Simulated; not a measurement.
**BSbC5: one candidate structure**

Where does BSbC5 go from the start given, YbGa5Co type (P4/mmm, No. 123)?

Program: an electronic-structure code. Level of theory: DFT PBE, scalar-relativistic, plane waves, PAW. These are calculated values, not measurements.

## (1) The system as given

Symmetry: P4/mmm, No. 123, tetragonal system. Conventional cell: a = 3.535 Å, b = 3.535 Å, c = 5.675 Å, α = 90.00°, β = 90.00°, γ = 90.00°. B (site symmetry 4/mmm) is surrounded by 12 C at 2.48 to 2.50 Å and 2 Sb at 2.84 Å. Sb (site symmetry 4/mmm) is surrounded by 8 C at 2.08 Å and 2 B at 2.84 Å. Around C (site symmetry 4/mmm) lie 8 C at 2.48 Å and 4 B at 2.50 Å. C (site symmetry 2mm) has 2 Sb at 2.08 Å as nearest neighbours.

As a file:

```
B Sb C
1.0
     3.53466    0.00000    0.00000
     0.00000    3.53466    0.00000
     0.00000    0.00000    5.67486
B Sb C
1 1 5
Direct
  0.00000 0.00000 0.00000
  0.00000 0.00000 0.50000
  0.50000 0.50000 0.00000
  0.50000 0.00000 0.30735
  0.00000 0.50000 0.30735
  0.50000 0.00000 0.69265
  0.00000 0.50000 0.69265
```

This is candidate A: YbGa5Co type (P4/mmm, No. 123).

## (2) Quick check of gap, pressure and forces (candidate A)

input.yaml

```yaml
crystal:
  lattice:
    - [3.5346615835, 0.0, 0.0]
    - [0.0, 3.5346615835, 0.0]
    - [0.0, 0.0, 5.6748612106]
  atoms:
    - { symbol: B, position: [0.0, 0.0, 0.0] }
    - { symbol: Sb, position: [0.0, 0.0, 0.5] }
    - { symbol: C, position: [0.5, 0.5, 0.0] }
    - { symbol: C, position: [0.5, 0.0, 0.30735] }
    - { symbol: C, position: [0.0, 0.5, 0.30735] }
    - { symbol: C, position: [0.5, 0.0, 0.69265] }
    - { symbol: C, position: [0.0, 0.5, 0.69265] }
basis:
  ecutwfc: 420
kpoints:
  mp_grid: { grid: [6, 6, 4] }
hamiltonian:
  xc: pbe
scf:
  occupations: { method: gaussian, width: 0.1 }
  lower_state_search: "off"
output:
  forces: true
  stress: true
  eigenvalues: true
```

Launch:

```bash
> dft run input.yaml --threads 1 --pin off --max-ram 2560MiB --backend cpu --events-out ev --progress --plain --runs-dir out
```

The log of the run, shortened:

```text
Warning: RAYON_NUM_THREADS=1 ignored (pool sized by the plan → 1); use --threads N
[...]
Pseudopotentials: kind: paw
Pseudopotential: B, paw, valence charge 3, recommended cutoff 420 eV (normal), B.paw
Pseudopotential: Sb, paw, valence charge 15, recommended cutoff 420 eV (normal), Sb.paw
Pseudopotential: C, paw, valence charge 4, recommended cutoff 420 eV (normal), C.paw
Functional definition: PBE
[...]
Crystal: 7 atoms, lattice volume = 70.901 Å³
Basis set: ecut = 420 eV, 1383 PW (Γ), exchange–correlation on 48×48×80 points (8 copies of the dense FFT grid, shifted against one another)
Bands: 26, of which v1, the nominal top of the filled ones, is band 19 counted from 1 (18 counted from 0)
Symmetry: 16 space group operations
Space group: P4/mmm (ITA 123), of the structure as read, at distance tolerance 4.1e-5 Å
k-points: 30 of 144
[...]
SCF iter   1: F=—  HF=-7866.592576 eV  |F-HF|=—  |Δ(HF+E_count)|=         —  Δρ=6.57e-3  dr2=8.58e-2  ethr=1.77e-3  ⟨swp⟩=5.0  Hψ=3424  notcnv=0  defer=1
[...]
SCF iter   7: F=-7866.587523 eV  HF=-7866.587523 eV  |F-HF|=5.50e-9  |Δ(HF+E_count)|=   1.61e-7  Δρ=4.51e-6  dr2=1.51e-8  ethr=2.63e-10  ⟨swp⟩=7.7  Hψ=2938  notcnv=0
[...]
SCF converged after 7 iterations
Free energy (F): -7866.587523 eV
[...]
E sigma→0 (E₀):  -7866.577537 eV
Entropy (-TS):   -0.019973 eV (-2.853 meV/atom)
Fermi energy:    10.210295 eV
[...]
--- Forces (eV/Å), atoms counted from 1 ---
  atom   1  B     -0.00000000     0.00000000     0.00000000
  atom   2  Sb    -0.00000000     0.00000000     0.00000000
  atom   3  C      0.00000000     0.00000000     0.00000000
  atom   4  C      0.00000000     0.00000000    -3.62562063
  atom   5  C      0.00000000     0.00000000    -3.62562063
  atom   6  C      0.00000000     0.00000000     3.62562063
  atom   7  C      0.00000000     0.00000000     3.62562063
[...]
--- Stress (GPa, compression-positive) ---
       24.613486       0.000000       0.000000
        0.000000      24.613486       0.000000
        0.000000       0.000000      24.120395
  P = ⅓ Tr σ = 24.4491 GPa (244.491 kbar)
--- Band table (eV; the first three rows and the last of 30) ---
  k-point 0: bands = ["-19.6815", "-19.5407", "-19.5407", "-19.4742", "-19.3914", "-7.4822", "-2.5495", "-1.0944", "1.2838", "3.4141", "3.4141", "4.1481", "6.0825", "7.7365", "7.7365", "8.3143", "8.7852", "8.9036", "8.9036", "9.6535", "11.0734", "11.3291", "11.3291", "12.8526", "13.0934", [...]
[...]
```

Run time: 3.2 s. Hardware: 1 thread of AMD EPYC 7R43 (Zen 3), shared host; peak memory 0.4 GiB.

From the probe: pressure 24.4 GPa, largest force 3.63 eV/Å, gap on this mesh none (metal). With stress or forces this large, a rough relaxation on a coarse mesh goes ahead of the careful one.

## (3) Coarse relaxation (candidate A)

input.yaml, as its differences from that of step 2:

```diff
@@ -26 +26,6 @@
   eigenvalues: true
+relax:
+  adjacent_minimum: "off"
+  f_tol: 0.04
+  max_steps: 70
+  cell: { stress_tol: 0.4 }
```

Launch:

```bash
> dft run input.yaml --threads 1 --pin off --max-ram 2560MiB --backend cpu --events-out ev --progress --plain --runs-dir out
```

The log of the run:

```text
Warning: RAYON_NUM_THREADS=1 ignored (pool sized by the plan → 1); use --threads N
Engine: dft, x86_64-unknown-linux-gnu
Pseudopotentials: kind: paw
Pseudopotential: B, paw, valence charge 3, recommended cutoff 420 eV (normal), B.paw
Pseudopotential: Sb, paw, valence charge 15, recommended cutoff 420 eV (normal), Sb.paw
Pseudopotential: C, paw, valence charge 4, recommended cutoff 420 eV (normal), C.paw
Functional definition: PBE
  parameter kappa = 0.804
  parameter beta = 0.06672455060314922
  exchange = pbe_x(kappa = kappa, mu = beta*pi^2/3)
  correlation = pbe_c(beta = beta)
Crystal: 7 atoms, lattice volume = 70.901 Å³
Basis set: ecut = 420 eV, 1383 PW (Γ), exchange–correlation on 48×48×80 points (8 copies of the dense FFT grid, shifted against one another)
Bands: 26, of which v1, the nominal top of the filled ones, is band 19 counted from 1 (18 counted from 0)
Symmetry: 16 space group operations
Space group: P4/mmm (ITA 123), of the structure as read, at distance tolerance 4.1e-5 Å
k-points: 30 of 144
Non-local potential: B, projectors of the file, l = 0: 2, l = 1: 2, l = 2: 1
Non-local potential: Sb, projectors of the file, l = 0: 2, l = 1: 2, l = 2: 2, l = 3: 2
Non-local potential: C, projectors of the file, l = 0: 2, l = 1: 2, l = 2: 1
PAW form: soft (Blöchl's): semilocal exchange-correlation on the pseudo side does not see the compensation charge
PAW one-centre angular grid: B, 110 points (default); XC on 64 Gauss nodes
PAW one-centre angular grid: Sb, 590 points (default); XC on 64 Gauss nodes
PAW one-centre angular grid: C, 110 points (default); XC on 64 Gauss nodes
Initial density: superposition of atomic densities (neutral atoms: chi_scale 0, normalization atom), corrected by the library's trained network
Initial wavefunctions: pseudopotential atomic-orbital guess
Functional: x = pbe(κ = 0.804, μ = 0.2195149727645171), c = pbe(β = 0.06672455060314922)
SCF iter   1: F=—  HF=-7866.592576 eV  |F-HF|=—  |Δ(HF+E_count)|=         —  Δρ=6.57e-3  dr2=8.58e-2  ethr=1.77e-3  ⟨swp⟩=5.0  Hψ=3424  notcnv=0  defer=1
preconditioner: auto → Kerker (q_TF=auto, 2.459 Å⁻¹)  [metal: Δε(μ)=0.025 eV  Ē_g=8.318 eV  σ=0.100 eV  W_gap=0.14  n_scr=16 (ndim 8)  ℏωp=23.3 eV  f_vac=0.000  D(μ)=3.70/eV (n_scr^D=36)]
SCF iter   2: F=—  HF=-7866.588545 eV  |F-HF|=—  |Δ(HF+E_count)|=   4.03e-3  Δρ=3.30e-3  dr2=2.13e-2  ethr=2.26e-4  ⟨swp⟩=1.0  Hψ=1020  notcnv=0  defer=1
SCF iter   3: F=—  HF=-7866.587428 eV  |F-HF|=—  |Δ(HF+E_count)|=   1.12e-3  Δρ=5.04e-4  dr2=3.62e-4  ethr=5.61e-5  ⟨swp⟩=1.9  Hψ=825  notcnv=0  defer=1
SCF iter   4: F=—  HF=-7866.587431 eV  |F-HF|=—  |Δ(HF+E_count)|=   2.85e-6  Δρ=1.70e-4  dr2=2.37e-5  ethr=9.52e-7  ⟨swp⟩=2.2  Hψ=1087  notcnv=0  defer=1
SCF iter   5: F=—  HF=-7866.587522 eV  |F-HF|=—  |Δ(HF+E_count)|=   9.18e-5  Δρ=4.87e-5  dr2=2.71e-6  ethr=6.23e-8  ⟨swp⟩=2.4  Hψ=1272  notcnv=0  defer=1
SCF iter   6: F=—  HF=-7866.587523 eV  |F-HF|=—  |Δ(HF+E_count)|=   4.93e-7  Δρ=1.70e-5  dr2=3.36e-7  ethr=7.13e-9  ⟨swp⟩=2.0  Hψ=1254  notcnv=0  defer=1
SCF iter   7: F=-7866.587523 eV  HF=-7866.587523 eV  |F-HF|=5.52e-9  |Δ(HF+E_count)|=   1.61e-7  Δρ=4.51e-6  dr2=1.50e-8  ethr=2.63e-10  ⟨swp⟩=7.7  Hψ=2938  notcnv=0
SCF 1 converged in 7 iterations: F = -7866.587523 eV  dr2 = 1.50e-8
relax step   1: F+E_penalty+E_count = -7866.58752301 eV  Δ(F+E_penalty+E_count) = +0.000e0 eV  max|allowed force component| = 3.626e0 eV/Å  Δτ_max = 0.0000 Å  P = +24.449 GPa  Ω = 70.901 Å³  (7 SCF iters, dr2 threshold 1.00e-7 eV, accepted)
Crystal: 7 atoms, lattice volume = 72.961 Å³
Basis set: ecut = 420 eV, 1427 PW (Γ), exchange–correlation on 48×48×80 points (8 copies of the dense FFT grid, shifted against one another)
Initial density: handed on by an earlier stage of this run
Initial wavefunctions: those handed on with the density
iter 1 solved again at ethr=1.38e-3 eV; its pass at ethr=3.10e-3 eV (dr2=5.24e-1 eV) is discarded
SCF iter   1: F=—  HF=-7868.981353 eV  |F-HF|=—  |Δ(HF+E_count)|=         —  Δρ=1.96e-2  dr2=5.27e-1  ethr=1.38e-3  ⟨swp⟩=1.0  Hψ=4852  notcnv=0
preconditioner: auto → Kerker (q_TF=auto, 2.447 Å⁻¹)  [metal: Δε(μ)=0.080 eV  Ē_g=8.166 eV  σ=0.100 eV  W_gap=0.42  n_scr=20 (ndim 8)  ℏωp=23.0 eV  f_vac=0.001  D(μ)=2.45/eV (n_scr^D=20)]
SCF iter   2: F=—  HF=-7868.932088 eV  |F-HF|=—  |Δ(HF+E_count)|=   4.93e-2  Δρ=1.03e-2  dr2=1.40e-1  ethr=1.38e-3  ⟨swp⟩=1.1  Hψ=783  notcnv=0
SCF iter   3: F=—  HF=-7868.914107 eV  |F-HF|=—  |Δ(HF+E_count)|=   1.80e-2  Δρ=1.51e-3  dr2=1.60e-3  ethr=3.70e-4  ⟨swp⟩=2.0  Hψ=1061  notcnv=0  defer=1
SCF iter   4: F=—  HF=-7868.914060 eV  |F-HF|=—  |Δ(HF+E_count)|=   4.75e-5  Δρ=2.38e-4  dr2=3.31e-5  ethr=4.21e-6  ⟨swp⟩=2.1  Hψ=1186  notcnv=0  defer=1
SCF iter   5: F=—  HF=-7868.914089 eV  |F-HF|=—  |Δ(HF+E_count)|=   2.94e-5  Δρ=4.89e-5  dr2=2.37e-6  ethr=8.70e-8  ⟨swp⟩=2.4  Hψ=1204  notcnv=0  defer=1
SCF iter   6: F=-7868.914090 eV  HF=-7868.914090 eV  |F-HF|=2.97e-8  |Δ(HF+E_count)|=   8.37e-7  Δρ=1.19e-5  dr2=1.17e-7  ethr=1.84e-9  ⟨swp⟩=7.0  Hψ=3594  notcnv=0
the search or the solves at the SCF's close seem to have found levels that the self-consistency loop had missed (the run counts 2). By its estimate they hold under 1e-12 electrons; where the run keeps them, the occupations were computed again with them
SCF 2 converged in 6 iterations: F = -7868.914090 eV  dr2 = 1.17e-7
relax step   2: F+E_penalty+E_count = -7868.91409000 eV  Δ(F+E_penalty+E_count) = -2.327e0 eV  max|allowed force component| = 2.747e0 eV/Å  Δτ_max = 0.1780 Å  P = +4.192 GPa  Ω = 72.961 Å³  energy of the carried Pulay correction = -4.429e-3 eV  (6 SCF iters, dr2 threshold 7.00e-7 eV, accepted)
Crystal: 7 atoms, lattice volume = 70.664 Å³
Basis set: ecut = 420 eV, 1387 PW (Γ), exchange–correlation on 48×48×80 points (8 copies of the dense FFT grid, shifted against one another)
iter 1 solved again at ethr=3.96e-4 eV; its pass at ethr=3.10e-3 eV (dr2=1.50e-1 eV) is discarded
SCF iter   1: F=—  HF=-7870.845575 eV  |F-HF|=—  |Δ(HF+E_count)|=         —  Δρ=1.33e-2  dr2=1.53e-1  ethr=3.96e-4  ⟨swp⟩=1.0  Hψ=4827  notcnv=0
preconditioner: auto → Kerker (q_TF=auto, 2.460 Å⁻¹)  [metal: Δε(μ)=0.021 eV  Ē_g=8.509 eV  σ=0.100 eV  W_gap=0.12  n_scr=16 (ndim 8)  ℏωp=23.4 eV  f_vac=0.001  D(μ)=4.44/eV (n_scr^D=36)]
SCF iter   2: F=—  HF=-7870.836920 eV  |F-HF|=—  |Δ(HF+E_count)|=   8.65e-3  Δρ=7.68e-3  dr2=5.21e-2  ethr=3.96e-4  ⟨swp⟩=1.0  Hψ=780  notcnv=0
SCF iter   3: F=—  HF=-7870.831910 eV  |F-HF|=—  |Δ(HF+E_count)|=   5.01e-3  Δρ=9.06e-4  dr2=1.16e-3  ethr=1.37e-4  ⟨swp⟩=2.0  Hψ=919  notcnv=0
SCF iter   4: F=—  HF=-7870.831742 eV  |F-HF|=—  |Δ(HF+E_count)|=   1.68e-4  Δρ=2.51e-4  dr2=7.80e-5  ethr=3.05e-6  ⟨swp⟩=2.0  Hψ=1013  notcnv=0
SCF iter   5: F=—  HF=-7870.831801 eV  |F-HF|=—  |Δ(HF+E_count)|=   5.92e-5  Δρ=7.37e-5  dr2=7.36e-6  ethr=2.05e-7  ⟨swp⟩=2.5  Hψ=1162  notcnv=0
SCF iter   6: F=-7870.831805 eV  HF=-7870.831804 eV  |F-HF|=4.31e-7  |Δ(HF+E_count)|=   3.35e-6  Δρ=2.18e-5  dr2=5.01e-7  ethr=1.84e-9  ⟨swp⟩=7.1  Hψ=3530  notcnv=0
SCF 3 converged in 6 iterations: F = -7870.831805 eV  dr2 = 5.01e-7
relax step   3: F+E_penalty+E_count = -7870.83180460 eV  Δ(F+E_penalty+E_count) = -1.918e0 eV  max|allowed force component| = 2.434e0 eV/Å  Δτ_max = 0.1912 Å  P = -2.946 GPa  Ω = 70.664 Å³  energy of the carried Pulay correction = +5.179e-4 eV  (6 SCF iters, dr2 threshold 7.00e-7 eV, accepted)
[... from here on, the SCF cycles and remarks between the steps are left out ...]
relax step   4: F+E_penalty+E_count = -7872.67704614 eV  Δ(F+E_penalty+E_count) = -1.845e0 eV  max|allowed force component| = 2.691e0 eV/Å  Δτ_max = 0.1927 Å  P = -3.217 GPa  Ω = 67.342 Å³  energy of the carried Pulay correction = +7.961e-3 eV  (7 SCF iters, dr2 threshold 7.00e-7 eV, accepted)
relax step   5: F+E_penalty+E_count = -7875.15927752 eV  Δ(F+E_penalty+E_count) = -2.482e0 eV  max|allowed force component| = 4.096e0 eV/Å  Δτ_max = 0.1938 Å  P = +2.778 GPa  Ω = 64.272 Å³  energy of the carried Pulay correction = +1.517e-2 eV  (7 SCF iters, dr2 threshold 7.00e-7 eV, accepted)
relax step   6: F+E_penalty+E_count = -7877.89217679 eV  Δ(F+E_penalty+E_count) = -2.733e0 eV  max|allowed force component| = 1.230e-1 eV/Å  Δτ_max = 0.1988 Å  P = +17.164 GPa  Ω = 62.377 Å³  energy of the carried Pulay correction = +1.978e-2 eV  (7 SCF iters, dr2 threshold 7.00e-7 eV, accepted)
relax step   7: F+E_penalty+E_count = -7878.04225584 eV  Δ(F+E_penalty+E_count) = -1.501e-1 eV  max|allowed force component| = 1.316e-1 eV/Å  Δτ_max = 0.0142 Å  P = +5.460 GPa  Ω = 66.745 Å³  energy of the carried Pulay correction = +9.338e-3 eV  (6 SCF iters, dr2 threshold 7.00e-7 eV, accepted)
relax step   8: F+E_penalty+E_count = -7878.18412517 eV  Δ(F+E_penalty+E_count) = -1.419e-1 eV  max|allowed force component| = 2.073e-1 eV/Å  Δτ_max = 0.0165 Å  P = +0.950 GPa  Ω = 68.051 Å³  energy of the carried Pulay correction = +6.343e-3 eV  (6 SCF iters, dr2 threshold 7.00e-7 eV, accepted)
relax step   9: F+E_penalty+E_count = -7878.18891105 eV  Δ(F+E_penalty+E_count) = -4.786e-3 eV  max|allowed force component| = 8.090e-1 eV/Å  Δτ_max = 0.0282 Å  P = +2.303 GPa  Ω = 68.434 Å³  energy of the carried Pulay correction = +5.475e-3 eV  (6 SCF iters, dr2 threshold 7.00e-7 eV, accepted)
relax step  10: F+E_penalty+E_count = -7878.20553485 eV  Δ(F+E_penalty+E_count) = -1.662e-2 eV  max|allowed force component| = 1.706e-1 eV/Å  Δτ_max = 0.0134 Å  P = -0.352 GPa  Ω = 68.746 Å³  energy of the carried Pulay correction = +4.773e-3 eV  (5 SCF iters, dr2 threshold 7.00e-7 eV, accepted)
relax step  11: F+E_penalty+E_count = -7878.20718609 eV  Δ(F+E_penalty+E_count) = -1.651e-3 eV  max|allowed force component| = 3.204e-3 eV/Å  Δτ_max = 0.0006 Å  P = +0.081 GPa  Ω = 68.690 Å³  energy of the carried Pulay correction = +4.898e-3 eV  (4 SCF iters, dr2 threshold 7.00e-7 eV, accepted)
Basis set: ecut = 420 eV, 1329 PW (Γ), exchange–correlation on 50×50×72 points (8 copies of the dense FFT grid, shifted against one another)
Initial wavefunctions: pseudopotential atomic-orbital guess (no wavefunctions were taken with the density)
iter 1 solved again at ethr=9.79e-8 eV; its pass at ethr=3.10e-3 eV (dr2=3.72e-5 eV) is discarded
SCF iter   1: F=—  HF=-7878.206696 eV  |F-HF|=—  |Δ(HF+E_count)|=         —  Δρ=2.48e-4  dr2=4.47e-6  ethr=9.79e-8  ⟨swp⟩=3.0  Hψ=5515  notcnv=0
preconditioner: auto → Resta (q_TF=auto, 2.472 Å⁻¹)  ε∞=5.9  [insulator: Δε(μ)=0.259 eV  Ē_g=10.658 eV  σ=0.100 eV  W_gap=0.92  n_scr=20 (ndim 8)  ℏωp=23.7 eV  f_vac=0.020  D(μ)=0.29/eV (n_scr^D=0)  ε∞_Penn≈5.9]
SCF iter   2: F=—  HF=-7878.206735 eV  |F-HF|=—  |Δ(HF+E_count)|=   3.88e-5  Δρ=1.33e-4  dr2=1.30e-6  ethr=1.18e-8  ⟨swp⟩=2.4  Hψ=1184  notcnv=0
SCF iter   3: F=—  HF=-7878.206743 eV  |F-HF|=—  |Δ(HF+E_count)|=   7.97e-6  Δρ=4.70e-6  dr2=1.38e-8  ethr=3.41e-9  ⟨swp⟩=2.0  Hψ=1200  notcnv=0
SCF iter   4: F=-7878.206743 eV  HF=-7878.206743 eV  |F-HF|=1.90e-9  |Δ(HF+E_count)|=   2.68e-9  Δρ=1.94e-6  dr2=2.40e-9  ethr=1.18e-11  ⟨swp⟩=5.8  Hψ=3024  notcnv=0
SCF 12 converged in 4 iterations: F = -7878.206743 eV  dr2 = 2.40e-9
relax step  12: F+E_penalty+E_count = -7878.20674256 eV  Δ(F+E_penalty+E_count) = +4.435e-4 eV  max|allowed force component| = 4.046e-3 eV/Å  Δτ_max = 0.0000 Å  P = +0.028 GPa  Ω = 68.690 Å³  stress off target by 6.18e-2 GPa  SCF on the basis re-selected at this cell (its energy is not comparable with the rows above)  (4 SCF iters)
basis re-selected at this cell: Δ(F+E_penalty+E_count) = +4.435e-4 eV, ΔP = -0.052 GPa vs the last step (what re-selecting the basis moved, of the pressure what is left beyond the Pulay correction that the steps carried, after the strain that the cell walked since its last selection, with what the two solves' SCF thresholds leave and, on support functions, any second-order correction that the steps lacked; it is no measure of the basis error at this ecutwfc). The dense FFT grid was sized anew with the basis: this SCF ran on 25×25×36 points, the steps before it on 24×24×40, so part of this shift can come from that change (see relax.cell in the input reference). This SCF's stress stands 6.18e-2 GPa from its target on what of the cell is left free (relax.cell.stress_tol is 4.00e-1 GPa) and its largest allowed force component is 4.05e-3 eV/Å (relax.f_tol is 4.00e-2 eV/Å): within both
SCF converged after 4 iterations
Free energy (F): -7878.206743 eV
Harris-Foulkes:  -7878.206743 eV  (|F-HF|=1.90e-9)
Internal energy: -7878.205288 eV  (E = F + TS)
E sigma→0 (E₀):  -7878.206015 eV
Entropy (-TS):   -0.001455 eV (-0.208 meV/atom)
Fermi energy:    11.613392 eV
--- Per-component energies (eV) ---
  E_band       = -86.351827
  E_kinetic    = 679.462128
  E_local      = -1903.480149  (includes V_loc(G=0)·N_el)
  E_nonlocal   = 509.172431
  E_hartree    = 787.769022
  E_xc         = -407.162902
  E_vxc        = -427.374009  (∫ρ·V_xc dr)
  E_paw        = -5142.643555  (= ΣΔE_a)
  E_vpaw       = -519.669602  (= ΣTr[D̂ρ^β])
  E_aug_tail   = 0.000021  (compensation charges beyond the density's cutoff)
  E_ewald      = -2401.322283
  E_smearing   = -0.001455  (= −TS)
  E_closure    = -0.000000  (closes the sum)
  Σ components = -7878.206743   (vs F -7878.206743, Δ=0.00e0)
--- Forces (eV/Å), atoms counted from 1 ---
  atom   1  B     -0.00000000     0.00000000     0.00000000
  atom   2  Sb     0.00000000     0.00000000     0.00000000
  atom   3  C     -0.00000000     0.00000000     0.00000000
  atom   4  C     -0.00000000     0.00000000    -0.00404636
  atom   5  C     -0.00000000     0.00000000    -0.00404636
  atom   6  C      0.00000000     0.00000000     0.00404636
  atom   7  C      0.00000000     0.00000000     0.00404636
  max |Σ_I F_I| component: 5.81e-28 eV/Å
--- Stress (GPa, compression-positive) ---
        0.061784      -0.000000       0.000000
       -0.000000       0.061784       0.000000
        0.000000       0.000000      -0.038432
  P = ⅓ Tr σ = 0.0284 GPa (0.284 kbar)
--- Band table (eV; the first three rows and the last of 30) ---
  k-point 0: bands = ["-18.7536", "-18.7105", "-18.7041", "-18.7041", "-18.6875", "-8.7286", "-2.8456", "-0.2523", "-0.2039", "1.2509", "1.2509", "4.3553", "6.6322", "7.0043", "7.0043", "8.7325", "9.7947", "10.0154", "10.2833", "10.2833", "12.0334", "12.5309", "12.5309", "14.5081", "15.4048", "15.4048"]
  k-point 1: bands = ["-18.7531", "-18.7105", "-18.7043", "-18.7043", "-18.6875", "-8.6964", "-2.8439", "-1.7243", "1.2912", "1.2912", "1.9648", "4.3822", "6.4552", "7.0347", "7.0347", "7.6781", "9.0474", "9.4532", "9.4532", "10.8648", "12.0317", "13.8166", "13.8166", "14.6276", "15.4238", "15.4238"]
  k-point 2: bands = ["-18.7526", "-18.7105", "-18.7045", "-18.7045", "-18.6875", "-8.6631", "-2.8421", "-2.2634", "1.3328", "1.3328", "3.8175", "4.9379", "5.1777", "6.3099", "7.0730", "7.0730", "8.9147", "8.9147", "9.3409", "11.0062", "11.9350", "14.6903", "14.6903", "14.8567", "15.8520", "15.8520"]
  k-point 29: bands = ["-18.7367", "-18.7158", "-18.7158", "-18.7040", "-18.6605", "-5.7023", "-5.7023", "-2.6235", "-1.1566", "1.2183", "2.8959", "2.8959", "5.7763", "7.7036", "7.7036", "9.0360", "10.2292", "10.6097", "11.8006", "11.8006", "12.4611", "13.1033", "13.1033", "14.9426", "15.8644", "16.1270"]
--- Relaxed structure (11 steps of the walk, 11 accepted, 1 SCFs on fresh bases) ---
  F+E_penalty+E_count = -7878.20674256 eV   max|allowed force component| = 4.046e-3 eV/Å   (the final SCF, on the basis selected at the relaxed cell)
  cell:  # Å, volume = 68.6902 Å³
    - [3.622361065834182, -3.495132290822022e-33, 0.0]
    - [-3.495132290822022e-33, 3.622361065834182, 0.0]
    - [0.0, 0.0, 5.2349365270145265]
  atoms:
    - { symbol: B, position: [2.197524508665555e-33, 8.625329685094829e-35, -1.310081234915646e-18] }
    - { symbol: Sb, position: [-4.089107121529845e-34, 2.1762861450979543e-35, 0.5000000000000001] }
    - { symbol: C, position: [0.5, 0.5, -1.310081234915646e-18] }
    - { symbol: C, position: [0.5, 7.816538746085328e-35, 0.13601331366813632] }
    - { symbol: C, position: [1.1782350857927815e-33, 0.5, 0.13601331366813638] }
    - { symbol: C, position: [0.5, 6.656562267769059e-35, 0.8639866863318636] }
    - { symbol: C, position: [1.1973906606640593e-33, 0.5, 0.8639866863318635] }
```

It took 43 s on 1 thread of AMD EPYC 7R43 (Zen 3), shared host; peak memory 0.41 GiB.

Relaxation path:

```
step  energy from step 1 (eV/cell)  largest force component (eV/Å)  pressure (GPa)  volume (Å³)
   1                        0.0000                          3.6256           24.45        70.90
   2                       -2.3266                          2.7475            4.19        72.96
   3                       -4.2443                          2.4343           -2.95        70.66
   4                       -6.0895                          2.6906           -3.22        67.34
   5                       -8.5718                          4.0956            2.78        64.27
   6                      -11.3047                          0.1230           17.16        62.38
   7                      -11.4547                          0.1316            5.46        66.75
   8                      -11.5966                          0.2073            0.95        68.05
   9                      -11.6014                          0.8090            2.30        68.43
  10                      -11.6180                          0.1706           -0.35        68.75
  11                      -11.6197                          0.0032            0.08        68.69
  12                      -11.6192                          0.0040            0.03        68.69
```

Step 1 is the start. Step 12 repeats the geometry before it on a plane-wave basis chosen anew for that cell, so its energy need not be comparable with the rows above.

|  | before | after | change |
| --- | --- | --- | --- |
| a (Å) | 3.535 | 3.622 | +2.5 % |
| b (Å) | 3.535 | 3.622 | +2.5 % |
| c (Å) | 5.675 | 5.235 | -7.8 % |
| volume (Å³/atom) | 10.13 | 9.81 | -3.1 % |
| shortest distance (Å) | 2.078 | 1.424 | -31.5 % |
| space group (0.01 Å) | P4/mmm | P4/mmm | same |

The run keeps the 16 symmetry operations of the start, so it could not have lowered the symmetry.

(Continued in part 2 of 2.)
